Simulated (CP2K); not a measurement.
**C2H7AlFNO (SMILES C[C](O)(F)[AlH][NH2]): GFN0-xTB**

What is the energy difference between two shapes of C2H7AlFNO at GFN0-xTB? 

The results are computed with CP2K 2026.2.

### Step 1. The molecule

C2H7AlFNO: 13 atoms, total charge 0, spin state singlet. SMILES: `C[C](O)(F)[AlH][NH2]`. The shape comes from a force field and isn't a relaxed structure. This is one conformer, not always the lowest.

Bond lengths: C1–C2 1.556 Å, C2–O3 1.381 Å, C2–F4 1.422 Å, C2–Al5 1.999 Å, Al5–N6 1.937 Å, C1–H7 1.066 Å, C1–H8 1.092 Å, C1–H9 1.176 Å, O3–H10 1.027 Å, Al5–H11 1.581 Å, N6–H12 1.018 Å, N6–H13 1.020 Å. Some angles: C1–C2–O3 109.9°, C1–C2–F4 109.1°, C1–C2–Al5 113.0°, O3–C2–F4 107.8°, O3–C2–Al5 107.6°, F4–C2–Al5 109.3°, C2–Al5–N6 119.6°, C2–C1–H7 111.0°, C2–C1–H8 106.6°, C2–C1–H9 106.8°.

### Step 2. The energy at GFN0-xTB

Contents of molecule.xyz:

```xyz
13

C      0.283900    -1.727300     0.716100
C      0.645800    -0.466300    -0.120400
O      1.457000     0.371400     0.618600
F      1.372200    -0.866200    -1.276100
Al    -0.959100     0.586600    -0.679100
N     -1.133200     2.432800    -0.118800
H      1.160400    -2.271100     0.986700
H     -0.404300    -2.318200     0.107700
H     -0.278200    -1.347700     1.677000
H      2.366300    -0.093100     0.731000
H     -2.111400    -0.087800    -1.525400
H     -1.991300     2.788400    -0.534800
H     -0.387600     2.963900    -0.567900
```

Contents of mol.inp:

```
&GLOBAL
  PROJECT_NAME mol
  RUN_TYPE ENERGY
  PRINT_LEVEL MEDIUM
&END GLOBAL

&FORCE_EVAL
  METHOD Quickstep
  &DFT
    ! Quickstep
    &QS
      METHOD XTB
      EPS_DEFAULT 1.0E-10
      &XTB
        GFN_TYPE 0
        CHECK_ATOMIC_CHARGES F
      &END XTB
    &END QS
    ! no periodic images
    &POISSON
      PERIODIC NONE
      POISSON_SOLVER ANALYTIC
    &END POISSON
    &SCF
      SCF_GUESS ATOMIC
      EPS_SCF 1.0E-06
      MAX_SCF 150
      ADDED_MOS 2
      &DIAGONALIZATION
        ALGORITHM STANDARD
      &END DIAGONALIZATION
      &MIXING
        METHOD DIRECT_P_MIXING
        ALPHA 0.4
      &END MIXING
    &END SCF
    ! extra output
    &PRINT
      &MOMENTS
        PERIODIC F
        REFERENCE COM
        MAX_MOMENT 1
      &END MOMENTS
      &MO ON
        ENERGIES T
        OCCUPATION_NUMBERS T
        NDIGITS 6
        &EACH
          QS_SCF 0
        &END EACH
        ADD_LAST NUMERIC
      &END MO
      &HIRSHFELD OFF
      &END HIRSHFELD
    &END PRINT
  &END DFT
  &SUBSYS
    ! vacuum box
    &CELL
      ABC 20.5 21.3 19.2
      PERIODIC NONE
    &END CELL
    &TOPOLOGY
      COORD_FILE_NAME molecule.xyz
      COORD_FILE_FORMAT XYZ
      &CENTER_COORDINATES
      &END CENTER_COORDINATES
    &END TOPOLOGY
  &END SUBSYS
&END FORCE_EVAL
```

Run with:

```bash
$ OMP_NUM_THREADS=1 cp2k.psmp -i mol.inp > mol.out 2>&1
```

Standard output:

```text
CP2K| version string:                                       CP2K version 2026.2
[...]
 GLOBAL| Method name                                                        CP2K
[...]
 GLOBAL| Run type                                                         ENERGY
[...]
                             - Atoms:                                         13
[...]
                             - Spherical basis functions:                     43
[...]
 Number of electrons:                                                         36
[...]
 TB_DIPOLE| Moment [Debye]         -1.38370548      -1.31917856      -0.23094616
 TB_DIPOLE| Derivative [a.u.]       0.00000000       0.00000000       0.00000000
[...]
 ENERGY| Total FORCE_EVAL ( QS ) energy [hartree]            -19.459731439906289
[...]
```

Wall time 0.84 s (1 thread of Intel Xeon 6975P-C (Granite Rapids), shared host); peak memory 0.19 GiB.

### Step 3. The distorted shape at the same level

Contents of molecule.xyz:

```xyz
13

C      0.379453    -1.767262     0.733551
C      0.667886    -0.414530    -0.198621
O      1.491520     0.298655     0.670714
F      1.340714    -0.800248    -1.201841
Al    -0.917148     0.535360    -0.617360
N     -1.283686     2.373308    -0.154090
H      1.058982    -2.300872     1.047957
H     -0.424503    -2.386488     0.031188
H     -0.348930    -1.340258     1.543304
H      2.294596    -0.046121     0.720976
H     -2.099395    -0.127670    -1.498699
H     -1.945997     2.881871    -0.629525
H     -0.430993     3.002013    -0.659641
```

Contents of molecule.inp:

```
&GLOBAL
  PROJECT_NAME molecule
  RUN_TYPE ENERGY
  PRINT_LEVEL MEDIUM
&END GLOBAL
&FORCE_EVAL
  METHOD Quickstep
  &DFT
    &QS
      METHOD XTB
      EPS_DEFAULT 1.0E-10
      &XTB
        GFN_TYPE 0
        CHECK_ATOMIC_CHARGES F
      &END XTB
    &END QS
    &POISSON
      PERIODIC NONE
      POISSON_SOLVER ANALYTIC
    &END POISSON
    &SCF
      SCF_GUESS ATOMIC
      EPS_SCF 1.0E-06
      MAX_SCF 150
      ADDED_MOS 2
      &DIAGONALIZATION
        ALGORITHM STANDARD
      &END DIAGONALIZATION
      &MIXING
        METHOD DIRECT_P_MIXING
        ALPHA 0.4
      &END MIXING
    &END SCF
    &PRINT
      &MOMENTS
        PERIODIC F
        REFERENCE COM
        MAX_MOMENT 1
      &END MOMENTS
      &MO ON
        ENERGIES T
        OCCUPATION_NUMBERS T
        NDIGITS 6
        &EACH
          QS_SCF 0
        &END EACH
        ADD_LAST NUMERIC
      &END MO
      &HIRSHFELD OFF
      &END HIRSHFELD
    &END PRINT
  &END DFT
  &SUBSYS
    &CELL
      ABC 20.4 21.4 19
      PERIODIC NONE
    &END CELL
    &TOPOLOGY
      COORD_FILE_NAME molecule.xyz
      COORD_FILE_FORMAT XYZ
      &CENTER_COORDINATES
      &END CENTER_COORDINATES
    &END TOPOLOGY
  &END SUBSYS
&END FORCE_EVAL
```

Run with:

```bash
$ OMP_NUM_THREADS=1 cp2k.psmp -i molecule.inp -o molecule.out
```

Standard output:

```text
CP2K| version string:                                       CP2K version 2026.2
[...]
 GLOBAL| Method name                                                        CP2K
[...]
 GLOBAL| Run type                                                         ENERGY
[...]
                             - Atoms:                                         13
[...]
                             - Spherical basis functions:                     43
[...]
 Number of electrons:                                                         36
[...]
 TB_DIPOLE| Moment [Debye]          0.70967284      -1.32904137      -0.91348092
 TB_DIPOLE| Derivative [a.u.]       0.00000000       0.00000000       0.00000000
[...]
 ENERGY| Total FORCE_EVAL ( QS ) energy [hartree]            -19.385360389369346
[...]
```

It took 0.84 s on 1 thread of Intel Xeon 6975P-C (Granite Rapids), shared host; peak memory 0.19 GiB.

### Step 4. Outcome

Level: GFN0-xTB.

| quantity | value |
| --- | --- |
| first shape: total energy | -19.45973 Eh |
| first shape: dipole moment (from atomic charges alone) | 1.93 D |
| first shape: HOMO energy | -10.82 eV |
| first shape: LUMO energy | -7.38 eV |
| first shape: HOMO–LUMO gap | 3.44 eV |
| first shape: dispersion energy | -8.27 kJ/mol |
| distorted shape: total energy | -19.38536 Eh |
| distorted shape: dipole moment (from atomic charges alone) | 1.76 D |
| distorted shape: HOMO energy | -10.65 eV |
| distorted shape: LUMO energy | -7.26 eV |
| distorted shape: HOMO–LUMO gap | 3.39 eV |
| distorted shape: dispersion energy | -8.22 kJ/mol |
| energy change with the atoms displaced | 2.024 eV |

With the atoms displaced the energy rises by 2.02 eV (47 kcal/mol). The first shape isn't relaxed at this level, so the change isn't measured from a minimum. The dipole (first shape) comes from point charges on the atoms alone, without atomic dipoles, so it is partial. The dipole (distorted shape) comes from point charges on the atoms alone, without atomic dipoles, so it is partial.
